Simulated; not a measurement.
# (111) superlattice of 2 and 4 atomic planes of BeS and BeSe, in-plane a of BeSe, 6 atoms, part 2 of 2

PAW.

## 5. Run again with starting moment 8 μB, xc grid 1, functional PBE

in.yaml

```yaml
crystal:
  lattice:
    - [2.564411, -2.564411, 0.000000]
    - [0.000000, 2.564411, -2.564411]
    - [4.959174, 4.959174, 4.959174]
  atoms:
    - { symbol: Be, position: [0.001903, 0.004771, 0.003352] }
    - { symbol: Be, position: [0.344750, 0.675150, 0.310218] }
    - { symbol: Be, position: [0.668739, 0.333280, 0.654058] }
    - { symbol: S, position: [0.990467, 0.998665, 0.230936] }
    - { symbol: Se, position: [0.339045, 0.667555, 0.572043] }
    - { symbol: Se, position: [0.658109, 0.327838, 0.914325] }
kpoints:
  mp_grid: { grid: [4, 4, 2] }
basis: { xc_grid: 1 }
hamiltonian:
  xc: pbe
magnetization:
  spin_polarized: true
  initial_magnetization: 8
scf:
  occupations: { method: fermi_dirac, width: 0.01 }
  max_iter: 70
output:
  forces: true
  eigenvalues: true
  stress: true
```

The run is started by

```
dft run in.yaml --threads 8 --pin off --max-ram 13300MiB --runs-dir r --events-out ev --progress --plain
```

Standard output:

```text
Pseudopotentials: kind: paw
Functional definition: PBE
  parameter kappa = 0.804
  parameter beta = 0.06672455060314922
  exchange = pbe_x(kappa = kappa, mu = beta*pi^2/3)
  correlation = pbe_c(beta = beta)
Crystal: 6 atoms, lattice volume = 97.838 Å³
Basis set: ecut = 420 eV, 1877 PW (Γ)
Bands: 32, of which v1, the nominal top of the filled ones, is band 22 counted from 1 (21 counted from 0)
Symmetry: 1 space group operations
Space group: P1 (ITA 1), of the structure as read, at distance tolerance 4.6e-5 Å
Magnetic group: BNS 1.1 (UNI 1), of the structure as read, at distance tolerance 4.6e-5 Å
k-points: 20 of 32 (time reversal used)
Non-local potential: Be, projectors of the file, l = 0: 2, l = 1: 2, l = 2: 1
Non-local potential: S, projectors of the file, l = 0: 2, l = 1: 2, l = 2: 2
Non-local potential: Se, projectors of the file, l = 0: 2, l = 1: 2, l = 2: 3, l = 3: 1
PAW form: soft (Blöchl's): semilocal exchange-correlation on the pseudo side does not see the compensation charge
PAW one-centre angular grid: Be, 110 points (default); XC on 64 Gauss nodes
PAW one-centre angular grid: S, 110 points (default); XC on 64 Gauss nodes
PAW one-centre angular grid: Se, 590 points (default); XC on 64 Gauss nodes
Initial density: superposition of atomic densities (chi_scale 0.1, normalization cell, long waves kept (reshape's long-wave potential 0.04 eV rms))
Starting moments: Σ|m| = 8 μB on 6 of 6 sites
Initial wavefunctions: pseudopotential atomic-orbital guess
Functional: x = pbe(κ = 0.804, μ = 0.2195149727645171), c = pbe(β = 0.06672455060314922)
SCF iter   1: F=—  HF=-12100.520923 eV  |F-HF|=—  |Δ(HF+E_count)|=         —  Δρ=8.32e-2 (↑7.31e-2 ↓8.32e-2)  dr2=2.41e0  dr2_m=5.07e0  M=8.000 μB ∫|m|=8.059 μB  β_m=1.00  ethr=3.10e-3  ⟨swp⟩=9.8  Hψ=6685  notcnv=0
preconditioner: auto → Kerker (q_TF=auto, 2.388 Å⁻¹)  [metal: Δε(μ)=0.013 eV  Ē_g=8.180 eV  σ=0.010 eV  W_gap=0.31  n_scr=24 (ndim 8)  ℏωp=15.9 eV  f_vac=0.000  D(μ)=8.97/eV (n_scr^D=112)]
spin=Collinear: Kerker preconditioning applied to the charge; magnetization (m = ρ↑ − ρ↓) channel mixes plain (no charge-response kernel on spin).
SCF iter   2: F=—  HF=-12120.183156 eV  |F-HF|=—  |Δ(HF+E_count)|=         —  Δρ=5.52e-2 (↑4.33e-2 ↓5.52e-2)  dr2=1.65e0  dr2_m=1.91e0  M=0.000 μB ∫|m|=0.408 μB  β_m=0.30  ethr=3.10e-3  ⟨swp⟩=2.0  Hψ=2396  notcnv=0  defer=68
Mixer restart at iter 2: flushing history
[... from here the SCF cycle lines were not kept, up to the last twenty ...]
preconditioner: auto → Resta (q_TF=auto, 2.388 Å⁻¹)  ε∞=3.4  [insulator: Δε(μ)=1.508 eV  Ē_g=11.911 eV  σ=0.010 eV  W_gap=1.00  n_scr=24 (ndim 8)  ℏωp=18.4 eV  f_vac=0.000  D(μ)=0.00/eV (n_scr^D=0)  ε∞_Penn≈3.4]
spin=Collinear: Resta preconditioning applied to the charge; magnetization (m = ρ↑ − ρ↓) channel mixes plain (no charge-response kernel on spin).
SCF iter   3: F=—  HF=-12121.846665 eV  |F-HF|=—  |Δ(HF+E_count)|=    1.66e0  Δρ=3.83e-2 (↑3.05e-2 ↓3.83e-2)  dr2=8.22e-1  dr2_m=9.17e-1  M=0.000 μB ∫|m|=0.320 μB  β_m=0.30  ethr=3.10e-3  ⟨swp⟩=2.0  Hψ=1530  notcnv=0  defer=68
SCF iter   4: F=—  HF=-12122.600540 eV  |F-HF|=—  |Δ(HF+E_count)|=   7.54e-1  Δρ=2.26e-2 (↑2.20e-2 ↓2.26e-2)  dr2=6.13e-2  dr2_m=4.34e-1  M=0.000 μB ∫|m|=0.256 μB  β_m=0.30  ethr=1.87e-3  ⟨swp⟩=2.2  Hψ=1988  notcnv=0  defer=69
SCF iter   5: F=—  HF=-12123.058475 eV  |F-HF|=—  |Δ(HF+E_count)|=   4.58e-1  Δρ=1.54e-2 (↑1.54e-2 ↓1.52e-2)  dr2=6.56e-3  dr2_m=2.08e-1  M=0.000 μB ∫|m|=0.199 μB  β_m=0.30  ethr=1.39e-4  ⟨swp⟩=2.3  Hψ=2562  notcnv=0  defer=99
SCF iter   6: F=—  HF=-12123.289626 eV  |F-HF|=—  |Δ(HF+E_count)|=   2.31e-1  Δρ=1.06e-2 (↑1.06e-2 ↓1.06e-2)  dr2=1.52e-3  dr2_m=1.00e-1  M=0.000 μB ∫|m|=0.157 μB  β_m=0.30  ethr=1.49e-5  ⟨swp⟩=2.5  Hψ=2028  notcnv=0  defer=99
SCF iter   7: F=—  HF=-12123.405953 eV  |F-HF|=—  |Δ(HF+E_count)|=   1.16e-1  Δρ=7.38e-3 (↑7.30e-3 ↓7.38e-3)  dr2=1.80e-4  dr2_m=4.83e-2  M=0.000 μB ∫|m|=0.124 μB  β_m=0.30  ethr=3.46e-6  ⟨swp⟩=2.2  Hψ=2372  notcnv=0  defer=99
SCF iter   8: F=—  HF=-12123.463084 eV  |F-HF|=—  |Δ(HF+E_count)|=   5.71e-2  Δρ=5.11e-3 (↑5.09e-3 ↓5.11e-3)  dr2=2.22e-5  dr2_m=2.33e-2  M=0.000 μB ∫|m|=0.098 μB  β_m=0.30  ethr=4.09e-7  ⟨swp⟩=2.0  Hψ=2171  notcnv=0  defer=100
Mixer restart at iter 8: flushing history
spin-set hold released at iteration 8 (site moments contracting): the magnetisation degrees of freedom join the quasi-Newton model from the next iteration; the mixer history was flushed
SCF iter   9: F=—  HF=-12123.491743 eV  |F-HF|=—  |Δ(HF+E_count)|=   2.87e-2  Δρ=3.56e-3 (↑3.54e-3 ↓3.56e-3)  dr2=1.09e-5  dr2_m=1.13e-2  M=0.000 μB ∫|m|=0.078 μB  β_m=0.64  ethr=5.04e-8  ⟨swp⟩=3.5  Hψ=2877  notcnv=0  defer=100
SCF iter  10: F=—  HF=-12123.521321 eV  |F-HF|=—  |Δ(HF+E_count)|=   2.96e-2  Δρ=2.86e-4 (↑2.80e-4 ↓2.86e-4)  dr2=7.61e-7  dr2_m=7.17e-5  M=0.000 μB ∫|m|=0.019 μB  β_m=0.82  ethr=2.47e-8  ⟨swp⟩=3.7  Hψ=3347  notcnv=0  defer=100
SCF iter  11: F=—  HF=-12123.521500 eV  |F-HF|=—  |Δ(HF+E_count)|=   1.79e-4  Δρ=1.20e-4 (↑1.20e-4 ↓1.17e-4)  dr2=2.55e-7  dr2_m=1.26e-5  M=0.000 μB ∫|m|=0.008 μB  β_m=0.91  ethr=1.73e-9  ⟨swp⟩=3.2  Hψ=2788  notcnv=0  defer=100
SCF iter  12: F=—  HF=-12123.521537 eV  |F-HF|=—  |Δ(HF+E_count)|=   3.73e-5  Δρ=1.73e-5 (↑1.30e-5 ↓1.73e-5)  dr2=5.59e-7  dr2_m=1.34e-7  M=0.000 μB ∫|m|=0.001 μB  β_m=0.76  ethr=2.27e-10  ⟨swp⟩=11.0  Hψ=6875  notcnv=0
SCF iter  13: F=—  HF=-12123.521536 eV  |F-HF|=—  |Δ(HF+E_count)|=   6.16e-7  Δρ=5.87e-6 (↑5.87e-6 ↓5.74e-6)  dr2=3.41e-9  dr2_m=2.98e-8  M=0.000 μB ∫|m|=0.000 μB  β_m=0.87  ethr=2.27e-10  ⟨swp⟩=3.9  Hψ=5209  notcnv=0
SCF iter  14: F=—  HF=-12123.521536 eV  |F-HF|=—  |Δ(HF+E_count)|=   6.92e-8  Δρ=1.02e-6 (↑7.52e-7 ↓1.02e-6)  dr2=7.84e-10  dr2_m=6.07e-10  M=0.000 μB ∫|m|=0.000 μB  β_m=0.90  ethr=7.76e-12  ⟨swp⟩=4.0  Hψ=3446  notcnv=0
SCF iter  15: F=-12123.521536 eV  HF=-12123.521536 eV  |F-HF|=2.18e-11  |Δ(HF+E_count)|=   1.49e-9  Δρ=2.16e-7 (↑2.16e-7 ↓1.78e-7)  dr2=1.02e-10  dr2_m=2.60e-11  M=0.000 μB ∫|m|=0.000 μB  ethr=1.78e-12  ⟨swp⟩=3.0  Hψ=2780  notcnv=0
SCF 1 converged in 15 iterations: F = -12123.521536 eV  dr2 = 1.02e-10
WARN: the starting moments were not kept: the SCF closed with an absolute magnetisation of 7.3e-6 μB, where they sum to 8 μB in size (6 sites). That is at most 0.1 of that sum. Measured as dr2_m measures the in/out step, that magnetisation stands 3.2e-12 eV from none, at or under the dr2_threshold of 1.0e-7 eV: it is no larger than a step whose dr2_m would equal this threshold. The system may hold [...]
SCF converged after 15 iterations
Magnetization: 0.0000 μB (22.0000 up, 22.0000 down)
Absolute magnetization: 0.0000 μB (∫|ρ↑−ρ↓|, with the PAW one-centre terms)
Spin contamination: 0.0000 ħ² per cell (⟨S²⟩ above its minimum at these occupations)
Per-site moments (μB) at R_I (Å): [(3.045628808244655e-7, 0.8065087065329023), (4.7459914164701245e-7, 0.8824692886325401), (2.3206774073693338e-7, 0.9079757077743924), (-5.853302950886547e-7, 0.8065087065329023), (4.6450496475960927e-7, 0.9079757077743924), (3.765996847879997e-7, 0.9068185224593455)]
Free energy (F): -12123.521536 eV
Harris-Foulkes:  -12123.521536 eV  (|F-HF|=2.18e-11)
Internal energy: -12123.521536 eV  (E = F + TS)
E sigma→0 (E₀):  -12123.521536 eV
Fermi energy:    7.839086 eV
--- Per-component energies (eV) ---
  E_band       = -773.650655
  E_kinetic    = 406.613331
  E_local      = -5757.126904  (includes V_loc(G=0)·N_el)
  E_nonlocal   = -1151.336740
  E_hartree    = 2822.166347
  E_xc         = -365.403796
  E_vxc        = -347.101499  (∫ρ·V_xc dr)
  E_paw        = -4600.477072  (= ΣΔE_a)
  E_vpaw       = 430.969622  (= ΣTr[D̂ρ^β])
  E_aug_tail   = -0.001102  (compensation charges beyond the density's cutoff)
  E_ewald      = -3477.955600
  E_smearing   = -0.000000  (= −TS)
  E_closure    = 0.000000  (closes the sum)
  Σ components = -12123.521536   (vs F -12123.521536, Δ=0.00e0)
--- Forces (eV/Å), atoms counted from 1 ---
  atom   1  Be    -0.87930354    -0.65869892    -0.50461084
  atom   2  Be    -0.29055802     0.12529520     0.12793480
  atom   3  Be     0.21392283     0.12572277     0.16361412
  atom   4  S      1.21524847     0.75020161     0.78190403
  atom   5  Se    -0.32978736    -0.17539686    -0.23783245
  atom   6  Se     0.07021737    -0.16590240    -0.33022165
  max |Σ_I F_I| component: 1.22e-3 eV/Å
--- Stress (GPa, compression-positive) ---
        1.185789       1.677691       1.873247
        1.677688       1.277398       2.115603
        1.873243       2.115601       1.280555
  P = ⅓ Tr σ = 1.2479 GPa (12.479 kbar)
--- Band table (eV; the first three rows and the last of 40) ---
  k-point 0 ↑: bands = ["-40.1928", "-40.1899", "-40.1890", "-40.1846", "-40.1833", "-39.9179", "-39.9151", "-39.9109", "-39.9072", "-39.9059", "-7.3733", "-6.4944", "-6.1444", "1.6374", "2.0739", "4.6310", "4.9403", "5.6568", "5.7042", "6.3399", "6.4667", "6.6019", "10.3261", "10.9802", "11.2218", "11.2664", "11.3985", "11.9917", "12.2341", "12.4258", "12.5876", "12.7757"]
  k-point 1 ↑: bands = ["-40.1928", "-40.1899", "-40.1890", "-40.1846", "-40.1833", "-39.9179", "-39.9151", "-39.9109", "-39.9072", "-39.9059", "-7.1559", "-6.9964", "-5.8104", "0.6709", "4.1771", "4.6107", "4.7856", "4.9069", "5.8121", "5.8665", "6.2492", "6.4452", "10.3873", "10.9970", "11.2866", "11.5839", "11.8997", "12.1381", "12.2346", "12.3431", "12.5959", "13.1805"]
  k-point 2 ↑: bands = ["-40.1924", "-40.1897", "-40.1891", "-40.1846", "-40.1830", "-39.9177", "-39.9150", "-39.9109", "-39.9069", "-39.9055", "-6.8690", "-6.1292", "-5.7904", "1.7903", "2.0041", "3.2070", "3.4970", "3.9571", "4.1682", "5.0874", "5.6121", "5.7343", "10.2460", "11.2152", "11.6210", "12.3969", "12.6244", "12.7447", "13.4067", "13.6286", "14.2869", "14.7281"]
  k-point 19 ↓: bands = ["-40.1921", "-40.1900", "-40.1886", "-40.1843", "-40.1828", "-39.9173", "-39.9151", "-39.9110", "-39.9070", "-39.9049", "-6.0947", "-5.7411", "-5.4593", "0.6616", "1.6293", "1.8274", "2.9433", "3.3882", "3.5324", "4.2096", "5.3203", "5.5056", "9.7076", "10.1455", "11.0046", "12.1110", "12.2699", "12.4499", "12.8340", "16.1960", "16.3542", "16.3913"]
```

It took 1.3 s on 8 threads of Intel Xeon 6975P-C, shared host; peak memory 0.52 GiB.

The moments did not stay on the atoms that were seeded.

Change from the base: forces by 0.010 eV/Å rms; pressure +2.18 GPa; frontier spacing 2.48 eV (base 2.33). Total energies of different functionals, charges or dispersion terms don't compare.

## 6. Variant: functional RPBE

Edit in.yaml of step 5 so:

```diff
@@ -14,11 +14,7 @@
   mp_grid: { grid: [4, 4, 2] }
-basis: { xc_grid: 1 }
 hamiltonian:
-  xc: pbe
-magnetization:
-  spin_polarized: true
-  initial_magnetization: 8
+  xc: rpbe
 scf:
   occupations: { method: fermi_dirac, width: 0.01 }
-  max_iter: 70
+  max_iter: 80
 output:
```

The run is started by

```
dft run in.yaml --threads 8 --pin off --max-ram 13300MiB --runs-dir r --events-out ev --progress --plain
```

Standard output:

```text
Pseudopotentials: kind: paw
Functional definition: RPBE
  parameter kappa = 0.804
  parameter beta = 0.06672455060314922
  exchange = rpbe_x(kappa = kappa, mu = beta*pi^2/3)
  correlation = pbe_c(beta = beta)
Crystal: 6 atoms, lattice volume = 97.838 Å³
Basis set: ecut = 420 eV, 1877 PW (Γ), exchange–correlation on 50×50×120 points (8 copies of the dense FFT grid, shifted against one another)
Bands: 28, of which v1, the nominal top of the filled ones, is band 22 counted from 1 (21 counted from 0)
Symmetry: 1 space group operations
Space group: P1 (ITA 1), of the structure as read, at distance tolerance 4.6e-5 Å
k-points: 20 of 32 (time reversal used)
Non-local potential: Be, projectors of the file, l = 0: 2, l = 1: 2, l = 2: 1
Non-local potential: S, projectors of the file, l = 0: 2, l = 1: 2, l = 2: 2
Non-local potential: Se, projectors of the file, l = 0: 2, l = 1: 2, l = 2: 3, l = 3: 1
PAW form: soft (Blöchl's): semilocal exchange-correlation on the pseudo side does not see the compensation charge
PAW frozen core: Be, regenerated for the run's functional, and the local potential with it (the file was generated under x = pbe(κ = 0.804, μ = 0.2195149727645171), c = pbe(β = 0.06672455060314922))
PAW frozen core: S, regenerated for the run's functional, and the local potential with it (the file was generated under x = pbe(κ = 0.804, μ = 0.2195149727645171), c = pbe(β = 0.06672455060314922))
PAW frozen core: Se, regenerated for the run's functional, and the local potential with it (the file was generated under x = pbe(κ = 0.804, μ = 0.2195149727645171), c = pbe(β = 0.06672455060314922))
PAW one-centre angular grid: Be, 110 points (default); XC on 64 Gauss nodes
PAW one-centre angular grid: S, 110 points (default); XC on 64 Gauss nodes
PAW one-centre angular grid: Se, 590 points (default); XC on 64 Gauss nodes
Initial density: superposition of atomic densities (neutral atoms: chi_scale 0, normalization atom), corrected by the library's trained network
Initial wavefunctions: pseudopotential atomic-orbital guess
Functional: x = rpbe, c = pbe(β = 0.06672455060314922)
SCF iter   1: F=—  HF=-12141.710641 eV  |F-HF|=—  |Δ(HF+E_count)|=         —  Δρ=2.15e-3  dr2=5.60e-3  ethr=1.77e-3  ⟨swp⟩=7.9  Hψ=2754  notcnv=0
preconditioner: auto → Resta (q_TF=auto, 2.388 Å⁻¹)  ε∞=3.9  [insulator: Δε(μ)=2.546 eV  Ē_g=10.786 eV  σ=0.010 eV  W_gap=1.00  n_scr=24 (ndim 8)  ℏωp=18.4 eV  f_vac=0.004  D(μ)=0.00/eV (n_scr^D=0)  ε∞_Penn≈3.9]
SCF iter   2: F=—  HF=-12141.709651 eV  |F-HF|=—  |Δ(HF+E_count)|=   9.90e-4  Δρ=1.29e-3  dr2=1.58e-3  ethr=1.27e-5  ⟨swp⟩=3.0  Hψ=1092  notcnv=0  defer=32
SCF iter   3: F=—  HF=-12141.710028 eV  |F-HF|=—  |Δ(HF+E_count)|=   3.78e-4  Δρ=4.12e-4  dr2=2.11e-4  ethr=3.58e-6  ⟨swp⟩=2.2  Hψ=816  notcnv=0  defer=12
automatic band count: iteration 3 solves 27 bands in place of 28: the levels show a gap, and the empty bands left out lie too high to hold charge; the band table lists the bands solved (type scf.n_extra_bands for more)
SCF iter   4: F=—  HF=-12141.710076 eV  |F-HF|=—  |Δ(HF+E_count)|=   4.77e-5  Δρ=1.22e-4  dr2=1.72e-5  ethr=4.81e-7  ⟨swp⟩=2.0  Hψ=1043  notcnv=0  defer=12
SCF iter   5: F=—  HF=-12141.710115 eV  |F-HF|=—  |Δ(HF+E_count)|=   3.91e-5  Δρ=4.82e-5  dr2=2.93e-6  ethr=3.92e-8  ⟨swp⟩=2.2  Hψ=809  notcnv=0  defer=12
SCF iter   6: F=—  HF=-12141.710121 eV  |F-HF|=—  |Δ(HF+E_count)|=   5.74e-6  Δρ=1.24e-5  dr2=2.05e-7  ethr=6.66e-9  ⟨swp⟩=2.0  Hψ=768  notcnv=0  defer=12
SCF iter   7: F=-12141.710121 eV  HF=-12141.710121 eV  |F-HF|=7.77e-9  |Δ(HF+E_count)|=   4.19e-7  Δρ=3.02e-6  dr2=1.63e-8  ethr=2.27e-10  ⟨swp⟩=6.8  Hψ=2367  notcnv=0
SCF 1 converged in 7 iterations: F = -12141.710121 eV  dr2 = 1.63e-8
SCF converged after 7 iterations
Free energy (F): -12141.710121 eV
Harris-Foulkes:  -12141.710121 eV  (|F-HF|=7.77e-9)
Internal energy: -12141.710121 eV  (E = F + TS)
E sigma→0 (E₀):  -12141.710121 eV
Fermi energy:    7.984783 eV
--- Per-component energies (eV) ---
  E_band       = -768.594193
  E_kinetic    = 406.223072
  E_local      = -5752.889618  (includes V_loc(G=0)·N_el)
  E_nonlocal   = -1155.607779
  E_hartree    = 2822.304512
  E_xc         = -366.010611
  E_vxc        = -346.751107  (∫ρ·V_xc dr)
  E_paw        = -4617.167843  (= ΣΔE_a)
  E_vpaw       = 435.822850  (= ΣTr[D̂ρ^β])
  E_aug_tail   = -0.001090  (compensation charges beyond the density's cutoff)
  E_ewald      = -3477.955600
  E_core_change = -0.605164  (= ΣΔE_core)
  E_smearing   = -0.000000  (= −TS)
  E_closure    = 0.000000  (closes the sum)
  Σ components = -12141.710121   (vs F -12141.710121, Δ=0.00e0)
--- Forces (eV/Å), atoms counted from 1 ---
  atom   1  Be    -0.89959858    -0.67626660    -0.51898027
  atom   2  Be    -0.29718904     0.12698444     0.12895741
  atom   3  Be     0.21984369     0.12896046     0.16764507
  atom   4  S      1.25060500     0.77582028     0.80868094
  atom   5  Se    -0.33859228    -0.18025148    -0.24353712
  atom   6  Se     0.06492228    -0.17525328    -0.34277161
  max |Σ_I F_I| component: 8.93e-6 eV/Å
--- Stress (GPa, compression-positive) ---
        3.277703       1.707649       1.912285
        1.707644       3.373524       2.181684
        1.912278       2.181683       3.376494
  P = ⅓ Tr σ = 3.3426 GPa (33.426 kbar)
--- Band table (eV; the first three rows and the last of 20) ---
  k-point 0: bands = ["-40.0640", "-40.0611", "-40.0602", "-40.0558", "-40.0545", "-39.7853", "-39.7825", "-39.7783", "-39.7746", "-39.7733", "-7.2698", "-6.3895", "-6.0317", "1.7444", "2.1853", "4.7140", "5.0223", "5.7493", "5.7968", "6.4300", "6.5564", "6.6916", "10.5109", "11.1568", "11.3976", "11.4342", "11.5405"]
  k-point 1: bands = ["-40.0640", "-40.0611", "-40.0602", "-40.0558", "-40.0545", "-39.7853", "-39.7825", "-39.7783", "-39.7746", "-39.7733", "-7.0612", "-6.8794", "-5.7011", "0.7814", "4.2772", "4.6952", "4.8915", "4.9899", "5.9015", "5.9564", "6.3426", "6.5378", "10.5684", "11.1720", "11.4739", "11.7300", "12.0428"]
  k-point 2: bands = ["-40.0636", "-40.0609", "-40.0603", "-40.0557", "-40.0542", "-39.7851", "-39.7825", "-39.7783", "-39.7743", "-39.7729", "-6.7678", "-6.0245", "-5.6753", "1.8947", "2.1097", "3.3075", "3.6035", "4.0486", "4.2711", "5.1797", "5.7070", "5.8282", "10.4268", "11.3867", "11.7852", "12.5440", "12.7711"]
  k-point 19: bands = ["-40.0633", "-40.0612", "-40.0598", "-40.0555", "-40.0540", "-39.7847", "-39.7825", "-39.7784", "-39.7744", "-39.7723", "-6.0055", "-5.6301", "-5.3387", "0.7750", "1.7281", "1.9243", "3.0505", "3.4943", "3.6249", "4.3089", "5.4132", "5.5980", "9.8961", "10.3288", "11.1692", "12.2691", "12.4109"]
```

It took 0.5 s on 8 threads of Intel Xeon 6975P-C, shared host; peak memory 0.48 GiB.

Change from the base: forces by 0.021 eV/Å rms; pressure +4.27 GPa; frontier spacing 2.59 eV (base 2.33). Total energies of different functionals, charges or dispersion terms don't compare.

## 7. Run again with mixing beta 0.1, dispersion D3(BJ) with three-body term

Edit in.yaml of step 6 so:

```diff
@@ -15,3 +15,4 @@
 hamiltonian:
-  xc: rpbe
+  xc: pbesol
+  dispersion: d3bjatm
 scf:
@@ -19,2 +20,3 @@
   max_iter: 80
+  mixing: { beta: 0.1 }
 output:
```

The run is started by

```
dft run in.yaml --threads 8 --pin off --max-ram 13300MiB --runs-dir r --events-out ev --progress --plain
```

Standard output, shortened:

```text
Pseudopotentials: kind: paw
Functional definition: PBEsol
[...]
Crystal: 6 atoms, lattice volume = 97.838 Å³
Basis set: ecut = 420 eV, 1877 PW (Γ), exchange–correlation on 50×50×120 points (8 copies of the dense FFT grid, shifted against one another)
Bands: 28, of which v1, the nominal top of the filled ones, is band 22 counted from 1 (21 counted from 0)
Symmetry: 1 space group operations
Space group: P1 (ITA 1), of the structure as read, at distance tolerance 4.6e-5 Å
k-points: 20 of 32 (time reversal used)
[...]
SCF iter   1: F=—  HF=-12010.810157 eV  |F-HF|=—  |Δ(HF+E_count)|=         —  Δρ=2.35e-3  dr2=9.47e-3  ethr=1.77e-3  ⟨swp⟩=8.0  Hψ=2748  notcnv=0
[...]
SCF iter   9: F=-12010.807388 eV  HF=-12010.807388 eV  |F-HF|=9.18e-9  |Δ(HF+E_count)|=   4.88e-8  Δρ=3.01e-6  dr2=1.40e-8  ethr=2.27e-10  ⟨swp⟩=6.3  Hψ=1999  notcnv=0
[...]
SCF converged after 9 iterations
Free energy (F): -12010.807388 eV
[...]
E sigma→0 (E₀):  -12010.807388 eV
Fermi energy:    7.686908 eV
[...]
--- Forces (eV/Å), atoms counted from 1 ---
  atom   1  Be    -0.88819358    -0.67067218    -0.51733279
  atom   2  Be    -0.29235447     0.12671194     0.12852990
  atom   3  Be     0.21215485     0.12394154     0.16143542
  atom   4  S      1.20425568     0.73865538     0.76920138
  atom   5  Se    -0.31809712    -0.16790428    -0.22876631
  atom   6  Se     0.08223595    -0.15072578    -0.31305869
[...]
--- Stress (GPa, compression-positive) ---
       -3.037274       1.625591       1.819763
        1.625589      -2.946787       2.081844
        1.819760       2.081843      -2.943777
  P = ⅓ Tr σ = -2.9759 GPa (-29.759 kbar)
--- Band table (eV; the first three rows and the last of 20) ---
  k-point 0: bands = ["-40.3177", "-40.3148", "-40.3139", "-40.3093", "-40.3080", "-40.0476", "-40.0447", "-40.0405", "-40.0366", "-40.0353", "-7.4638", "-6.5799", "-6.2357", "1.5301", "1.9584", "4.5699", "4.8778", "5.5777", "5.6250", "6.2683", "6.3922", "6.5251", "10.1556", "10.8129", [...]
[...]
```

It took 0.5 s on 8 threads of Intel Xeon 6975P-C, shared host; peak memory 0.48 GiB.

Against the first run: forces by 0.001 eV/Å rms; pressure -2.04 GPa; frontier spacing 2.33 eV (base 2.33). Total energies of different functionals, charges or dispersion terms don't compare.

## 8. Results

The summary covers parts 1 to 2.

| settings | status | cycles | time | energy from base (meV/atom) | forces from base (eV/Å rms) | filled to empty level on the mesh (eV) |
| --- | --- | --- | --- | --- | --- | --- |
| base | converged | 7 | 0.6 s (8 CPU threads) | 0 | 0 | 2.33 |
| occupations Fermi–Dirac, 1 extra band | converged | 6 | 0.5 s (8 CPU threads) | 0.0 | 0.000 | 2.33 |
| accuracy low, starting moment 1 μB, charge changed by 2 | converged, settings too loose | 26 | 1.9 s (8 CPU threads) | - | 0.280 | - |
| starting moment 8 μB, xc grid 1, functional PBE | converged | 15 | 1.3 s (8 CPU threads) | - | 0.010 | 2.48 |
| functional RPBE | converged | 7 | 0.5 s (8 CPU threads) | - | 0.021 | 2.59 |
| mixing beta 0.1, dispersion D3(BJ) with three-body term | converged | 9 | 0.5 s (8 CPU threads) | - | 0.001 | 2.33 |

Among these variants the forces move most with accuracy low, starting moment 1 μB, charge changed by 2 (0.280 eV/Å rms) and least with occupations Fermi–Dirac, 1 extra band (0.000).
